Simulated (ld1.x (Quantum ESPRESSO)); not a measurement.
**An RRKJ potential for tungsten, from input to tests**

Aim: build the potential from the settings below, then test how well it stands in for the atom: other configurations, scattering, ghost states and the plane-wave cutoff that it needs.

The numbers are computed with ld1.x (Quantum ESPRESSO) 7.5 (PBE, scalar-relativistic, spin-unpolarised reference atom).

## 1. Settings

Typed settings, in words:

```json
{"element": "tungsten (W, Z = 74)", "type": "norm-conserving RRKJ (Kleinman–Bylander form)", "frozen core": "[Kr] 4d10 4f14", "valence charge": "14", "reference configuration": "5s2 5p6 5d3 6s0 6p0 (charge +3)", "partial waves": "5s (bound): rc 1.10 bohr; 5d (bound): rc 1.40 bohr; 5p (bound): rc 2.15 bohr", "local potential": "the p channel", "core correction": "not asked for"}
```

The outer shells as boxes (Hund's rule for the drawing; the calculation is spin-unpolarised):

```
[Kr] core
4d [↑↓][↑↓][↑↓][↑↓][↑↓]
4f [↑↓][↑↓][↑↓][↑↓][↑↓][↑↓][↑↓]
5s [↑↓]
5p [↑↓][↑↓][↑↓]
5d [↑ ][↑ ][↑ ][  ][  ]
6s [  ]
6p [  ][  ][  ]
```

The nodes and maxima of the atom's own shells, from an earlier all-electron run, set the scale for the radii.

All-electron outer shells of the reference configuration (PBE, scalar-relativistic, ld1.x):

| shell | level (eV) | outermost node (bohr) | outermost maximum (bohr) |
| --- | --- | --- | --- |
| 5s | -107.96 | 0.53 | 0.96 |
| 5p | -71.83 | 0.57 | 1.09 |
| 4f | -62.26 | – | 0.43 |
| 5d | -31.11 | 0.63 | 1.43 |
| 6s | -28.33 | 1.26 | 2.36 |
| 6p | -20.82 | 1.48 | 2.88 |
| 5f | -9.90 | 0.87 | 3.75 |

## 2. Generating the potential

File W.in:

```
 &input
   title='W', zed=74., rel=1, dft='PBE', iswitch=3,
   config='[Xe] 4f14 5d3 6s0 6p0',
   nld=3, rlderiv=2.35, eminld=-10.0, emaxld=5.0, deld=0.04
 /
 &inputp
   pseudotype=2, tm=.false., rho0=0.01, lloc=1,
   nlcc=.false.,
   file_pseudopw='W.UPF', file_wfcaegen='ae.wfc', file_wfcncgen='nc.wfc', file_beta='beta', file_chi='chi'
 /
3
5S  1  0   2.00   0.00  1.10  1.10  0.0
5D  3  2   3.00   0.00  1.40  1.40  0.0
5P  2  1   6.00   0.00  2.15  2.15  0.0
 &test
   configts(1)='5s2 5p6 5d3 6s0 6p0'
 /
```

Started as:

```sh
$ ld1.x < W.in > W.out
```

The output, W.out (without the banner and most projector matrices):

```text
     Program LD1 v.7.5
     --------------------------- All-electron run ----------------------------

     W
     scalar relativistic calculation

     atomic number is 74.00
     dft =PBE   lsd =0 sic =0 latt =0  beta=0.20 tr2=1.0E-14
     Exchange-correlation= PBE
                           (   1   4   3   4   0   0   0)
     mesh =1273 r(mesh) =  99.08072 a.u. xmin = -7.00 dx = 0.01250
     1 Ry =  13.60569312 eV, c = 137.03599908

     n l     nl                  e(Ry)          e(Ha)          e(eV)
     1 0     1S 1( 2.00)     -5110.1823     -2555.0912    -69527.5724
     2 0     2S 1( 2.00)      -883.7693      -441.8846    -12024.2936
     2 1     2P 1( 6.00)      -773.0821      -386.5411    -10518.3180
     3 0     3S 1( 2.00)      -205.1831      -102.5916     -2791.6588
     3 1     3P 1( 6.00)      -172.4103       -86.2051     -2345.7614
     4 0     4S 1( 2.00)       -44.0260       -22.0130      -599.0049
     4 1     4P 1( 6.00)       -33.2783       -16.6391      -452.7742
     3 2     3D 1(10.00)      -134.7440       -67.3720     -1833.2861
     5 0     5S 1( 2.00)        -7.9350        -3.9675      -107.9615
     5 1     5P 1( 6.00)        -5.2791        -2.6395       -71.8252
     4 2     4D 1(10.00)       -19.6622        -9.8311      -267.5184
     4 3     4F 1(14.00)        -4.5759        -2.2880       -62.2585
     5 2     5D 1( 3.00)        -2.2864        -1.1432       -31.1079
     6 0     6S 1( 0.00)        -2.0819        -1.0409       -28.3251
     6 1     6P 1( 0.00)        -1.5302        -0.7651       -20.8191

     final scf error:  1.4E-15 reached in  25 iterations

     Etot =  -32281.365306 Ry,  -16140.682653 Ha, -439210.349951 eV

     Ekin =   35576.821973 Ry,   17788.410987 Ha,  484047.322062 eV
     Encl =  -79672.799058 Ry,  -39836.399529 Ha,-1084003.654232 eV
     Eh   =   12458.404978 Ry,    6229.202489 Ha,  169505.234936 eV
     Exc  =    -643.793200 Ry,    -321.896600 Ha,   -8759.252718 eV

     normalization and overlap integrals

     s(1S/1S) =  1.000000  <r> =   0.0183  <r2> =    0.0005  r(max) =   0.0115
     s(2S/2S) =  1.000000  <r> =   0.0776  <r2> =    0.0071  r(max) =   0.0653
     s(2P/2P) =  1.000000  <r> =   0.0694  <r2> =    0.0059  r(max) =   0.0541
     s(3S/3S) =  1.000000  <r> =   0.2010  <r2> =    0.0462  r(max) =   0.1842
     s(3P/3P) =  1.000000  <r> =   0.2013  <r2> =    0.0470  r(max) =   0.1842
     s(4S/4S) =  1.000000  <r> =   0.4495  <r2> =    0.2281  r(max) =   0.4204
     s(4P/4P) =  1.000000  <r> =   0.4780  <r2> =    0.2599  r(max) =   0.4419
     s(3D/3D) =  1.000000  <r> =   0.1824  <r2> =    0.0390  r(max) =   0.1490
     s(5S/5S) =  1.000000  <r> =   1.0637  <r2> =    1.2701  r(max) =   0.9593
     s(5P/5P) =  1.000000  <r> =   1.2357  <r2> =    1.7263  r(max) =   1.0870
     s(4D/4D) =  1.000000  <r> =   0.5113  <r2> =    0.3030  r(max) =   0.4531
     s(4F/4F) =  1.000000  <r> =   0.6064  <r2> =    0.4611  r(max) =   0.4310
     s(5D/5D) =  1.000000  <r> =   1.7558  <r2> =    3.5688  r(max) =   1.4311
     s(6S/6S) =  1.000000  <r> =   2.6082  <r2> =    7.5844  r(max) =   2.3595
     s(6P/6P) =  1.000000  <r> =   3.1514  <r2> =   11.0731  r(max) =   2.8819

     ------------------------ End of All-electron run ------------------------

     --------------------- Generating NC pseudopotential ---------------------

      Generating local pot.: lloc=1, matching radius rcloc =   2.1500

      Wfc   5S  rcut= 1.101  Estimated cut-off energy=       39.30 Ry
      Using 4 Bessel functions for this wfc, rho(0) = 0.010
      This function has    0 nodes for 0 < r <    1.101

      Wfc   5D  rcut= 1.413  Estimated cut-off energy=      114.81 Ry
      This function has    0 nodes for 0 < r <    1.413

     ------------------- End of pseudopotential generation -------------------

     [... the all-electron block is printed once more ...]


     Computing logarithmic derivative in   2.34481

       Warning: n=1, l=0 expected 0 nodes, found 1
       Setting wfc to zero for this iteration
       (This warning will only be printed once per wavefunction)

       Warning: n=2, l=0 expected 1 nodes, found 2
       Setting wfc to zero for this iteration
       (This warning will only be printed once per wavefunction)

     Computing logarithmic derivative in   2.34481
     Computing the partial wave expansion
     R is outside the sphere for l=    0 j= 0.00
       no projector for channel:   1
     R is outside the sphere for l=    2 j= 0.00

     ---------------------- Testing the pseudopotential ----------------------

     W
     scalar relativistic calculation

     atomic number is 74.00   valence charge is 14.00
     dft =PBE   lsd =0 sic =0 latt =0  beta=0.20 tr2=1.0E-14
     mesh =1273 r(mesh) =  99.08072 xmin = -7.00 dx = 0.01250

     n l     nl             e AE (Ry)        e PS (Ry)    De AE-PS (Ry)
     1 0     5S   1( 2.00)       -7.93503       -7.93503       -0.00000
     2 1     5P   1( 6.00)       -5.27905       -5.27905       -0.00000
     3 2     5D   1( 3.00)       -2.28639       -2.28639        0.00000
     2 0     6S   1( 0.00)       -2.08186       -2.08186        0.00000
     3 1     6P   1( 0.00)       -1.53018       -1.58555        0.05538  !

     eps = 7.5E-15  iter = 43

     Etot =  -32281.365306 Ry,  -16140.682653 Ha, -439210.349951 eV
     Etotps =  -132.325006 Ry,     -66.162503 Ha,   -1800.373422 eV

     Ekin =      40.440428 Ry,      20.220214 Ha,     550.220058 eV
     Encl =    -239.630405 Ry,    -119.815203 Ha,   -3260.337754 eV
     Ehrt =      81.829378 Ry,      40.914689 Ha,    1113.345408 eV
     Ecxc =     -13.114809 Ry,      -6.557404 Ha,    -178.436065 eV
     Epseu=      -1.849599 Ry,      -0.924799 Ha,     -25.165070 eV

     ---------------------- End of pseudopotential test ----------------------
```

It took 6.9 s on 1 thread of Intel Xeon Platinum 8488C, shared host. (Generation and the later configuration tests together.)

Partial waves on a coarse radial grid (AE all-electron, PS pseudo):

```csv
r (bohr),5s AE,5s PS,5d AE,5d PS
0.108,0.2290,0.0258,0.2458,0.0010
0.215,0.0922,0.0519,-0.0141,0.0081
0.322,-0.5771,0.1068,-0.3228,0.0292
0.430,-0.4820,0.2378,-0.3561,0.0741
0.538,0.0367,0.4634,-0.1962,0.1497
0.645,0.5564,0.7387,0.0303,0.2550
0.752,0.9182,0.9832,0.2539,0.3812
0.860,1.1067,1.1292,0.4459,0.5129
0.968,1.1552,1.1606,0.5948,0.6304
1.075,1.1116,1.1117,0.7011,0.7200
1.182,1.0153,1.0153,0.7711,0.7793
1.290,0.8933,0.8933,0.8114,0.8131
1.398,0.7654,0.7654,0.8275,0.8275
1.505,0.6439,0.6439,0.8250,0.8250
1.612,0.5336,0.5336,0.8086,0.8086
1.720,0.4361,0.4361,0.7820,0.7820
1.828,0.3529,0.3529,0.7482,0.7482
1.935,0.2838,0.2838,0.7100,0.7100
2.042,0.2268,0.2268,0.6689,0.6689
2.150,0.1798,0.1798,0.6260,0.6260
2.258,0.1419,0.1419,0.5827,0.5827
2.365,0.1117,0.1117,0.5404,0.5404
2.472,0.0876,0.0876,0.4991,0.4991
2.580,0.0684,0.0684,0.4590,0.4590
2.688,0.0532,0.0532,0.4208,0.4208
2.795,0.0414,0.0414,0.3849,0.3849
```

(Part 1 of 2 ends here.)
